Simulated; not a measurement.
C₂H₆NSSb, SMILES C=NC[S][SbH2], energies of removing a hydrogen

Run with the program's Python interface.

Script `bde_c2h6nssb.py`:
```python
# -*- coding: utf-8 -*-
import dft as az


def energy(molecule, charge=0, unpaired=0):
    calc = (
        molecule.calculation()
        .basis(gaussian="def2-TZVP")
        .functional("r2SCAN", dispersion="d4")
    )
    if charge:
        calc = calc.charge(charge)
    if unpaired:
        calc = calc.spin("collinear", total=unpaired)
    return calc.run().report["free_energy_ev"]

def without(molecule, index):
    rest = az.Crystal.molecule()
    for i, site in enumerate(molecule.cartesian_sites):
        if i != index:
            rest = rest.atom(site.symbol, site.position_ang)
    return rest

molecule = (
    az.Crystal.molecule()
    .atom("C", (0.1036, 1.8302, 1.304))
    .atom("N", (-0.4987, 0.829, 0.781))
    .atom("C", (0.1462, -0.4425, 0.7306))
    .atom("S", (-0.8211, -1.6674, -0.0532))
    .atom("Sb", (-0.672, -0.7107, -2.3152))
    .atom("H", (-0.4837, 2.8319, 1.3))
    .atom("H", (1.0817, 1.8349, 1.7205))
    .atom("H", (1.1727, -0.3434, 0.1756))
    .atom("H", (0.4021, -0.7652, 1.822))
    .atom("H", (0.9779, -1.2988, -2.4224))
    .atom("H", (-1.3433, -2.1551, -3.0223))
)

whole = energy(molecule, 0)
hydrogen = energy(az.Crystal.molecule().atom("H", (0, 0, 0)), 0, 1)
print(f"E(molecule) = {whole:.5f} eV, E(H) = {hydrogen:.5f} eV")
for index in [6, 8, 10]:
    radical = energy(without(molecule, index), 0, 1)
    print(f"H{index}: homolysis {96.485332 * (radical + hydrogen - whole):.1f} kJ/mol")
```

Output of `python bde_c2h6nssb.py`:
```text
E(molecule) = -21034.98568 eV, E(H) = -13.60370 eV
H6: homolysis 421.7 kJ/mol
H8: homolysis 390.9 kJ/mol
H10: homolysis 278.7 kJ/mol
```

What to keep in mind:
- Total energies depend on the basis set; only differences at equal settings carry meaning.
- The geometry is a force-field or estimated start, not a minimum of this method, and the basis set is short of its limit. All parts are taken at fixed geometry, without zero-point energy.
- def2 sets replace the cores of elements past krypton by effective core potentials.
- The spin-orbit lowering of heavy atoms is left out.
- Wall time of the script: 110 s on 1 thread of Arm Neoverse V2 (shared host), peak memory 0.45 GiB.

(A comment or docstring line of the script was reworded after the run, the code is as it ran; lines on the test bed's own set-up are left out of the output.)
